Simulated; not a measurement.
# Zr3SiO8: the cell at several levels of theory, part 3 of 3

The system is Zr3SiO8 (tetragonal host), a generated structure that needn't be the ground state.

Plane waves. Earlier steps stand in the parts before.

## (4) PBEsol: cell and atoms

The cell of step 2 is the starting point.

File input.yaml:

```yaml
crystal:
  lattice:
    - [3.4679573485, 0.0, 0.0]
    - [0.0, 7.1412504156, 0.0]
    - [0.0, 0.0, 5.4654113415]
  atoms:
    - { symbol: Zr, position: [0.0, 0.0, 0.0242948561] }
    - { symbol: Zr, position: [0.5, 0.242870806, 0.5095025062] }
    - { symbol: O, position: [0.5, 0.0, 0.729895357] }
    - { symbol: O, position: [0.5, 0.0, 0.2118705975] }
    - { symbol: O, position: [0.0, 0.2347669729, 0.3231253545] }
    - { symbol: O, position: [0.0, 0.2843510134, 0.842310512] }
    - { symbol: Si, position: [0.0, 0.5, -0.0246406898] }
    - { symbol: Zr, position: [0.5, 0.757129194, 0.5095025062] }
    - { symbol: O, position: [0.5, 0.5, 0.6093835208] }
    - { symbol: O, position: [0.5, 0.5, 0.0993196131] }
    - { symbol: O, position: [0.0, 0.7652330271, 0.3231253545] }
    - { symbol: O, position: [0.0, 0.7156489866, 0.842310512] }
kpoints:
  mp_grid: { grid: [6, 4, 4] }
hamiltonian:
  xc: pbesol
scf:
  occupations: { method: fermi_dirac, width: 0.02 }
relax:
  f_tol: 0.005
  cell: {}
output:
  write_density: true
  write_potential: true
  elf: true
  volumetric_format: npy
```

What it wrote:

```text
Engine: dft, x86_64-unknown-linux-gnu
Pseudopotentials: kind: paw
Pseudopotential: Zr, paw, valence charge 12, recommended cutoff 420 eV (normal), Zr.paw
Pseudopotential: O, paw, valence charge 6, recommended cutoff 420 eV (normal), O.paw
Pseudopotential: Si, paw, valence charge 4, recommended cutoff 420 eV (normal), Si.paw
Functional definition: PBEsol
  exchange = pbesol_x
  correlation = pbesol_c
Crystal: 12 atoms, lattice volume = 135.354 Å³
Basis set: ecut = 420 eV, 2623 PW (Γ), exchange–correlation on 48×96×80 points (8 copies of the dense FFT grid, shifted against one another)
Bands: 56, of which v1, the nominal top of the filled ones, is band 44 counted from 1 (43 counted from 0)
Symmetry: 4 space group operations
Space group: Pmm2 (ITA 25), of the structure as read, at distance tolerance 5.1e-5 Å
k-points: 36 of 96 (time reversal used)
Non-local potential: Zr, projectors of the file, l = 0: 3, l = 1: 2, l = 2: 2, l = 3: 2
Non-local potential: O, projectors of the file, l = 0: 2, l = 1: 2, l = 2: 1
Non-local potential: Si, projectors of the file, l = 0: 2, l = 1: 2, l = 2: 2
PAW form: soft (Blöchl's): semilocal exchange-correlation on the pseudo side does not see the compensation charge
PAW frozen core: Zr, regenerated for the run's functional, and the local potential with it (the file was generated under x = pbe(κ = 0.804, μ = 0.2195149727645171), c = pbe(β = 0.06672455060314922))
PAW frozen core: O, regenerated for the run's functional, and the local potential with it (the file was generated under x = pbe(κ = 0.804, μ = 0.2195149727645171), c = pbe(β = 0.06672455060314922))
PAW frozen core: Si, regenerated for the run's functional, and the local potential with it (the file was generated under x = pbe(κ = 0.804, μ = 0.2195149727645171), c = pbe(β = 0.06672455060314922))
PAW one-centre angular grid: Zr, 590 points (default); XC on 64 Gauss nodes
PAW one-centre angular grid: O, 110 points (default); XC on 64 Gauss nodes
PAW one-centre angular grid: Si, 110 points (default); XC on 64 Gauss nodes
Initial density: superposition of atomic densities (neutral atoms: chi_scale 0, normalization atom), corrected by the library's trained network
Initial wavefunctions: pseudopotential atomic-orbital guess
Functional: x = pbesol(κ = 0.804, μ = 0.12345679012345678), c = pbesol(β = 0.046)
SCF iter   1: F=—  HF=-17511.006906 eV  |F-HF|=—  |Δ(HF+E_count)|=         —  Δρ=1.78e-2  dr2=3.69e-1  ethr=1.77e-3  ⟨swp⟩=6.4  Hψ=7850  notcnv=0  defer=14
preconditioner: auto → Resta (q_TF=auto, 2.539 Å⁻¹)  ε∞=4.3  [insulator: Δε(μ)=2.589 eV  Ē_g=15.954 eV  σ=0.020 eV  W_gap=1.00  n_scr=42 (ndim 8)  ℏωp=28.9 eV  f_vac=0.009  D(μ)=0.00/eV (n_scr^D=0)  ε∞_Penn≈4.3]
SCF iter   2: F=—  HF=-17510.920282 eV  |F-HF|=—  |Δ(HF+E_count)|=   8.66e-2  Δρ=4.56e-3  dr2=1.86e-2  ethr=4.20e-4  ⟨swp⟩=2.0  Hψ=3435  notcnv=0  defer=199
SCF iter   3: F=—  HF=-17510.917057 eV  |F-HF|=—  |Δ(HF+E_count)|=   3.23e-3  Δρ=1.83e-3  dr2=3.29e-3  ethr=2.11e-5  ⟨swp⟩=2.0  Hψ=2988  notcnv=0  defer=199
SCF iter   4: F=—  HF=-17510.917041 eV  |F-HF|=—  |Δ(HF+E_count)|=   1.62e-5  Δρ=8.14e-4  dr2=7.95e-4  ethr=3.74e-6  ⟨swp⟩=2.0  Hψ=2932  notcnv=0  defer=199
SCF iter   5: F=—  HF=-17510.916969 eV  |F-HF|=—  |Δ(HF+E_count)|=   7.25e-5  Δρ=1.82e-4  dr2=4.33e-5  ethr=9.03e-7  ⟨swp⟩=2.0  Hψ=2818  notcnv=0  defer=199
SCF iter   6: F=—  HF=-17510.916783 eV  |F-HF|=—  |Δ(HF+E_count)|=   1.86e-4  Δρ=6.40e-5  dr2=5.33e-6  ethr=4.92e-8  ⟨swp⟩=2.0  Hψ=2783  notcnv=0  defer=199
SCF iter   7: F=—  HF=-17510.916784 eV  |F-HF|=—  |Δ(HF+E_count)|=   1.31e-6  Δρ=3.95e-5  dr2=1.85e-6  ethr=6.06e-9  ⟨swp⟩=2.0  Hψ=2912  notcnv=0  defer=199
SCF iter   8: F=-17510.916784 eV  HF=-17510.916784 eV  |F-HF|=5.75e-8  |Δ(HF+E_count)|=   1.38e-8  Δρ=7.53e-6  dr2=7.14e-8  ethr=1.14e-10  ⟨swp⟩=7.0  Hψ=13206  notcnv=0
SCF 1 converged in 8 iterations: F = -17510.916784 eV  dr2 = 7.14e-8
relax step   1: F+E_penalty+E_count = -17510.91678419 eV  Δ(F+E_penalty+E_count) = +0.000e0 eV  max|allowed force component| = 8.233e-2 eV/Å  Δτ_max = 0.0000 Å  P = -6.244 GPa  Ω = 135.354 Å³  (8 SCF iters, dr2 threshold 1.00e-7 eV, accepted)
[... from here on, the SCF cycles and remarks between the steps are left out ...]
relax step   2: F+E_penalty+E_count = -17511.03200349 eV  Δ(F+E_penalty+E_count) = -1.152e-1 eV  max|allowed force component| = 2.876e-1 eV/Å  Δτ_max = 0.0340 Å  P = +1.616 GPa  Ω = 129.682 Å³  energy of the carried Pulay correction = +2.858e-2 eV  (7 SCF iters, dr2 threshold 1.20e-6 eV, accepted)
relax step   3: F+E_penalty+E_count = -17511.04042389 eV  Δ(F+E_penalty+E_count) = -8.420e-3 eV  max|allowed force component| = 1.042e-1 eV/Å  Δτ_max = 0.0180 Å  P = +0.389 GPa  Ω = 130.379 Å³  energy of the carried Pulay correction = +2.500e-2 eV  (6 SCF iters, dr2 threshold 1.20e-6 eV, accepted)
relax step   4: F+E_penalty+E_count = -17511.04274296 eV  Δ(F+E_penalty+E_count) = -2.319e-3 eV  max|allowed force component| = 7.967e-2 eV/Å  Δτ_max = 0.0074 Å  P = +0.028 GPa  Ω = 130.377 Å³  energy of the carried Pulay correction = +2.501e-2 eV  (4 SCF iters, dr2 threshold 1.20e-6 eV, accepted)
relax step   5: F+E_penalty+E_count = -17511.04537443 eV  Δ(F+E_penalty+E_count) = -2.631e-3 eV  max|allowed force component| = 4.593e-2 eV/Å  Δτ_max = 0.0098 Å  P = -0.090 GPa  Ω = 130.161 Å³  energy of the carried Pulay correction = +2.612e-2 eV  (6 SCF iters, dr2 threshold 3.97e-7 eV, accepted)
relax step   6: F+E_penalty+E_count = -17511.04675485 eV  Δ(F+E_penalty+E_count) = -1.380e-3 eV  max|allowed force component| = 4.277e-2 eV/Å  Δτ_max = 0.0070 Å  P = -0.029 GPa  Ω = 129.980 Å³  energy of the carried Pulay correction = +2.705e-2 eV  (5 SCF iters, dr2 threshold 3.04e-7 eV, accepted)
relax step   7: F+E_penalty+E_count = -17511.04714073 eV  Δ(F+E_penalty+E_count) = -3.859e-4 eV  max|allowed force component| = 5.258e-2 eV/Å  Δτ_max = 0.0090 Å  P = +0.006 GPa  Ω = 129.956 Å³  energy of the carried Pulay correction = +2.717e-2 eV  (6 SCF iters, dr2 threshold 1.14e-7 eV, accepted)
relax step   8: F+E_penalty+E_count = -17511.04761342 eV  Δ(F+E_penalty+E_count) = -4.727e-4 eV  max|allowed force component| = 2.015e-2 eV/Å  Δτ_max = 0.0070 Å  P = -0.036 GPa  Ω = 129.923 Å³  energy of the carried Pulay correction = +2.734e-2 eV  (6 SCF iters, dr2 threshold 1.73e-7 eV, accepted)
relax step   9: F+E_penalty+E_count = -17511.04789102 eV  Δ(F+E_penalty+E_count) = -2.776e-4 eV  max|allowed force component| = 1.933e-2 eV/Å  Δτ_max = 0.0079 Å  P = -0.054 GPa  Ω = 129.901 Å³  energy of the carried Pulay correction = +2.745e-2 eV  (6 SCF iters, dr2 threshold 2.65e-8 eV, accepted)
relax step  10: F+E_penalty+E_count = -17511.04860114 eV  Δ(F+E_penalty+E_count) = -7.101e-4 eV  max|allowed force component| = 1.516e-2 eV/Å  Δτ_max = 0.0122 Å  P = +0.059 GPa  Ω = 129.779 Å³  energy of the carried Pulay correction = +2.808e-2 eV  (7 SCF iters, dr2 threshold 2.34e-8 eV, accepted)
relax step  11: F+E_penalty+E_count = -17511.04849595 eV  Δ(F+E_penalty+E_count) = +1.052e-4 eV  max|allowed force component| = 1.151e-2 eV/Å  Δτ_max = 0.0013 Å  P = +0.001 GPa  Ω = 129.806 Å³  energy of the carried Pulay correction = +2.794e-2 eV  (5 SCF iters, dr2 threshold 2.31e-8 eV, accepted)
relax step  12: F+E_penalty+E_count = -17511.04847840 eV  Δ(F+E_penalty+E_count) = +1.755e-5 eV  max|allowed force component| = 2.224e-3 eV/Å  Δτ_max = 0.0006 Å  P = -0.003 GPa  Ω = 129.811 Å³  energy of the carried Pulay correction = +2.792e-2 eV  (4 SCF iters, dr2 threshold 8.28e-9 eV, accepted)
relax step  13: F+E_penalty+E_count = -17511.02644560 eV  Δ(F+E_penalty+E_count) = +2.203e-2 eV  max|allowed force component| = 4.282e-3 eV/Å  Δτ_max = 0.0000 Å  P = -0.309 GPa  Ω = 129.811 Å³  stress off target by 3.64e-1 GPa  SCF on the basis re-selected at this cell (its energy is not comparable with the rows above)  (7 SCF iters)
relax step  14: F+E_penalty+E_count = -17511.02897305 eV  Δ(F+E_penalty+E_count) = -2.527e-3 eV  max|allowed force component| = 2.263e-2 eV/Å  Δτ_max = 0.0186 Å  P = +0.020 GPa  Ω = 129.375 Å³  energy of the carried Pulay correction = +2.170e-3 eV  (6 SCF iters, dr2 threshold 3.31e-7 eV, accepted)
relax step  15: F+E_penalty+E_count = -17511.02877798 eV  Δ(F+E_penalty+E_count) = +1.951e-4 eV  max|allowed force component| = 8.265e-3 eV/Å  Δτ_max = 0.0045 Å  P = +0.024 GPa  Ω = 129.431 Å³  energy of the carried Pulay correction = +1.888e-3 eV  (6 SCF iters, dr2 threshold 3.20e-8 eV, accepted)
relax step  16: F+E_penalty+E_count = -17511.02869836 eV  Δ(F+E_penalty+E_count) = +7.962e-5 eV  max|allowed force component| = 1.163e-3 eV/Å  Δτ_max = 0.0005 Å  P = +0.001 GPa  Ω = 129.449 Å³  energy of the carried Pulay correction = +1.802e-3 eV  (5 SCF iters, dr2 threshold 8.78e-9 eV, accepted)
relax step  17: F+E_penalty+E_count = -17511.02692180 eV  Δ(F+E_penalty+E_count) = +1.777e-3 eV  max|allowed force component| = 1.258e-3 eV/Å  Δτ_max = 0.0000 Å  P = -0.012 GPa  Ω = 129.449 Å³  stress off target by 3.32e-2 GPa  SCF on the basis re-selected at this cell (its energy is not comparable with the rows above)  (5 SCF iters)
basis re-selected at this cell: Δ(F+E_penalty+E_count) = +1.777e-3 eV, ΔP = -0.013 GPa vs the last step (what re-selecting the basis moved, of the pressure what is left beyond the Pulay correction that the steps carried, after the strain that the cell walked since its last selection, with what the two solves' SCF thresholds leave and, on support functions, any second-order correction that the steps lacked; it is no measure of the basis error at this ecutwfc). This SCF's stress stands 3.32e-2 GPa from its target on what of the cell is left free (relax.cell.stress_tol is 5.00e-2 GPa) and its largest allowed force component is 1.26e-3 eV/Å (relax.f_tol is 5.00e-3 eV/Å): within both
SCF converged after 5 iterations
Free energy (F): -17511.026922 eV
Harris-Foulkes:  -17511.026922 eV  (|F-HF|=2.18e-11)
Internal energy: -17511.026922 eV  (E = F + TS)
E sigma→0 (E₀):  -17511.026922 eV
Fermi energy:    11.894923 eV
--- Per-component energies (eV) ---
  E_band       = -237.060103
  E_kinetic    = 2459.778314
  E_local      = -4424.607718  (includes V_loc(G=0)·N_el)
  E_nonlocal   = 640.593669
  E_hartree    = 1496.625898
  E_xc         = -1127.210612
  E_vxc        = -1377.064855  (∫ρ·V_xc dr)
  E_paw        = -10415.349691  (= ΣΔE_a)
  E_vpaw       = -529.030934  (= ΣTr[D̂ρ^β])
  E_aug_tail   = 0.019796  (compensation charges beyond the density's cutoff)
  E_ewald      = -6141.687602
  E_core_change = 0.811025  (= ΣΔE_core)
  E_smearing   = -0.000000  (= −TS)
  E_closure    = 0.000000  (closes the sum)
  Σ components = -17511.026922   (vs F -17511.026922, Δ=0.00e0)
--- Forces (eV/Å), atoms counted from 1 ---
  atom   1  Zr     0.00000000     0.00000000     0.00006434
  atom   2  Zr     0.00000000    -0.00000921    -0.00046082
  atom   3  O      0.00000000     0.00000000     0.00020790
  atom   4  O      0.00000000     0.00000000     0.00018124
  atom   5  O      0.00000000    -0.00023893     0.00000834
  atom   6  O     -0.00000000     0.00125786     0.00060924
  atom   7  Si     0.00000000     0.00000000    -0.00045402
  atom   8  Zr     0.00000000     0.00000921    -0.00046082
  atom   9  O      0.00000000     0.00000000     0.00057738
  atom  10  O      0.00000000    -0.00000000    -0.00088874
  atom  11  O      0.00000000     0.00023893     0.00000834
  atom  12  O     -0.00000000    -0.00125786     0.00060924
  max |Σ_I F_I| component: 1.63e-6 eV/Å
--- Stress (GPa, compression-positive) ---
        0.019032       0.000000       0.000000
        0.000000      -0.033232       0.000000
        0.000000       0.000000      -0.020604
  P = ⅓ Tr σ = -0.0116 GPa (-0.116 kbar)
--- Band table (eV; the first three rows and the last of 36) ---
  k-point 0: bands = ["-37.5231", "-36.7456", "-36.7193", "-15.9577", "-15.6493", "-15.6232", "-15.5510", "-15.0622", "-15.0422", "-14.8819", "-14.8211", "-14.7974", "-8.1922", "-6.9736", "-6.8350", "-6.0797", "-5.9894", "-5.9255", "-5.8680", "-4.9851", "4.4577", "4.7653", "5.1456", "5.3632", "5.5015", "5.5552", "6.1097", "6.3660", "6.4907", "7.1409", "7.6173", "7.7161", "7.8362", "8.4400", "8.6044", "8.6494", "8.6660", "8.6904", "9.0297", "9.2466", "9.4957", "9.9523", "10.1145", "10.5184", "13.2382", "14.4613", "14.8400", "15.1050", "15.4293", "15.5881", "16.0921", "16.2481", "17.0711", "17.0978", "17.6557", "17.9220"]
[... 3 lines left out ...]
--- Relaxed structure (15 steps of the walk, 15 accepted, 2 SCFs on fresh bases) ---
  F+E_penalty+E_count = -17511.02692180 eV   max|allowed force component| = 1.258e-3 eV/Å   (the final SCF, on the basis selected at the relaxed cell)
  cell:  # Å, volume = 129.4487 Å³
    - [3.4566623811068204, 4.095406015836882e-18, 1.748004001963219e-33]
    - [8.433298617497653e-18, 7.012588316729475, -1.1384485024927521e-33]
    - [2.7548092255083185e-33, -8.712884992305379e-34, 5.340260343913587]
  atoms:
    - { symbol: Zr, position: [2.077178083392603e-33, -2.2733831207271203e-21, 0.019468862566210825] }
    - { symbol: Zr, position: [0.49999999999999994, 0.2451841458326476, 0.5047543619514231] }
    - { symbol: O, position: [0.49999999999999994, -2.2733831207267354e-21, 0.7274245806229176] }
    - { symbol: O, position: [0.49999999999999994, -2.273383120727088e-21, 0.21365713674118247] }
    - { symbol: O, position: [-8.550734152227059e-19, 0.2422473355868242, 0.31398917493924583] }
    - { symbol: O, position: [1.2657140154684923e-19, 0.2832437400682667, 0.8390936191796624] }
    - { symbol: Si, position: [1.1975408262908893e-35, 0.4999999999999999, -0.015026428275865358] }
    - { symbol: Zr, position: [0.49999999999999994, 0.7548158541673523, 0.5047543619514231] }
    - { symbol: O, position: [0.49999999999999994, 0.4999999999999999, 0.6258084740333659] }
    - { symbol: O, position: [0.49999999999999994, 0.4999999999999999, 0.11299306227152535] }
    - { symbol: O, position: [8.550734152227067e-19, 0.7577526644131758, 0.31398917493924583] }
    - { symbol: O, position: [-1.2657140154684866e-19, 0.7167562599317328, 0.8390936191796624] }
```

It took 42 s on 1 × NVIDIA H100 80GB HBM3 with 2 threads of AMD EPYC 7R13 (Zen 3), shared host; peak host memory 1.4 GiB.

The path of the relaxation:

```csv
step,energy change (meV/atom),largest force (eV/Å),pressure (GPa),volume (Å³/atom)
1,0.0,0.0823,-6.24,11.279
2,-9.6,0.2876,1.62,10.807
3,-10.3,0.1042,0.39,10.865
4,-10.5,0.0797,0.03,10.865
5,-10.7,0.0459,-0.09,10.847
6,-10.8,0.0428,-0.03,10.832
7,-10.9,0.0526,0.01,10.830
8,-10.9,0.0201,-0.04,10.827
9,-10.9,0.0193,-0.05,10.825
10,-11.0,0.0152,0.06,10.815
11,-11.0,0.0115,0.00,10.817
12,-11.0,0.0022,0.00,10.818
13,-9.1,0.0043,-0.31,10.818
14,-9.3,0.0226,0.02,10.781
15,-9.3,0.0083,0.02,10.786
16,-9.3,0.0012,0.00,10.787
17,-9.2,0.0013,-0.01,10.787
```

Steps 13, 17 solve the same cell on a plane-wave basis chosen anew, so the energy can jump there without a move.

The table lists every geometry solved, with passes on a fresh basis, whose energies don't compare exactly with the rows above.

```
                       before   after   change
                a (Å)   3.468   3.457  -0.33 %
                b (Å)   7.141   7.013  -1.80 %
                c (Å)   5.465   5.340  -2.29 %
     volume (Å³/atom)  11.279  10.787  -4.36 %
shortest distance (Å)   1.703   1.708  +0.29 %
          space group    Pmm2    Pmm2     same
```

Density in a lattice plane of the grid's cell (edges 7.01 and 5.34 Å, at 0.000 of the third edge), which holds Zr and O and Si.

Values in e/Å³, 10 rows by 12 columns:
```
2.68 1.08 0.68 4.52 3.43 0.75 0.17 0.75 3.43 4.52 0.68 1.08
0.21 0.15 0.61 5.33 4.13 0.52 0.19 0.52 4.13 5.33 0.61 0.15
0.06 0.06 0.20 0.85 0.69 0.15 0.07 0.15 0.69 0.85 0.20 0.06
0.04 0.04 0.09 0.16 0.12 0.05 0.04 0.05 0.12 0.16 0.09 0.04
0.03 0.07 0.24 0.41 0.18 0.05 0.03 0.05 0.18 0.41 0.24 0.07
0.05 0.15 1.21 3.60 0.79 0.09 0.03 0.09 0.79 3.60 1.21 0.15
0.08 0.22 2.56 7.44 1.49 0.13 0.04 0.13 1.49 7.44 2.56 0.22
0.65 0.38 0.85 1.98 0.53 0.14 0.12 0.14 0.53 1.98 0.85 0.38
3.90 2.03 0.26 0.22 0.19 0.20 0.19 0.20 0.19 0.22 0.26 2.03
2.87 3.11 0.35 0.53 0.57 0.34 0.05 0.34 0.57 0.53 0.35 3.11
```
Columns run along the first of these edges and rows up along the second, over one cell in 12 and 10 even steps from the bottom left corner. Atoms in the plane (fractional): Zr at (1.00, 0.02), O at (0.24, 0.31), O at (0.28, 0.84), Si at (0.50, 0.98), O at (0.76, 0.31), O at (0.72, 0.84).

ELF in the same plane.

Ten even steps from ' ' (0.01) to '@' (0.84):
```
##@@%%--==@@@@@@@@@@%%--::--%%@@@@@@@@@@==--%%@@
%%##--::##@@##++%%@@@@++..++@@@@%%++##@@##::--##
....  ::%%@@**==%%@@%%==::==%%@@%%==**@@%%::  ..
      ::**@@@@@@@@%%++::..::++%%@@@@@@@@**::    
        --**%%@@%%++..      ..++%%@@%%**--      
          ..::--::..          ..::--::..        
        ......                      ......      
    ..--++**++==--..          ..--==++**++--..  
    --**%%@@@@@@##==..      ..==##@@@@@@%%**--  
    ==%%@@%%##@@@@##::      ::##@@@@##%%@@%%==  
    ==%%@@**--##@@##--      --##@@##--**@@%%==  
    ..##@@%%##@@@@**::      ::**@@@@##%%@@##..  
**==..--%%@@@@@@##--....::....--##@@@@@@%%--..==
@@@@%%--::--==--....::::::::::....--==--::--%%@@
--##@@++    ....::--::......::--::....    ++@@##
  ++@@**..==########==::**::==########==..**@@++
```
Columns run along the first of these edges and rows up along the second, over one cell in 24 and 16 even steps from the bottom left corner. Atoms in the plane (fractional): Zr at (1.00, 0.02), O at (0.24, 0.31), O at (0.28, 0.84), Si at (0.50, 0.98), O at (0.76, 0.31), O at (0.72, 0.84).

Both are smooth fields of the valence electrons: close to the nuclei they are not physical.

Outside the cores ELF peaks at 0.87 in the shell around O, 0.7 Å from O; 0.87 beside O, off the lines to its neighbours, 0.5 Å from O; 0.85 on the O–Si line, 0.8 Å from O.

## (5) Results

What follows sums up all 3 parts.

| level | a (Å) | b (Å) | c (Å) | volume (Å³/atom) | space group | SCF geometries |
| --- | --- | --- | --- | --- | --- | --- |
| PBE | 3.468 | 7.141 | 5.465 | 11.279 | Pmm2 | 25 |
| r2SCAN | 3.424 | 7.152 | 5.410 | 11.040 | Pmm2 | 13 |
| PBEsol | 3.457 | 7.013 | 5.340 | 10.787 | Pmm2 | 17 |

What this shows: The first relaxation changed the volume by +14.2 % from the start. PBEsol gives the smallest cell and PBE the largest; they differ by 4.6 % in volume, a mean of 1.5 % in length. The meshes differ: PBE 6×4×6, r2SCAN 6×4×4, PBEsol 6×4×4.
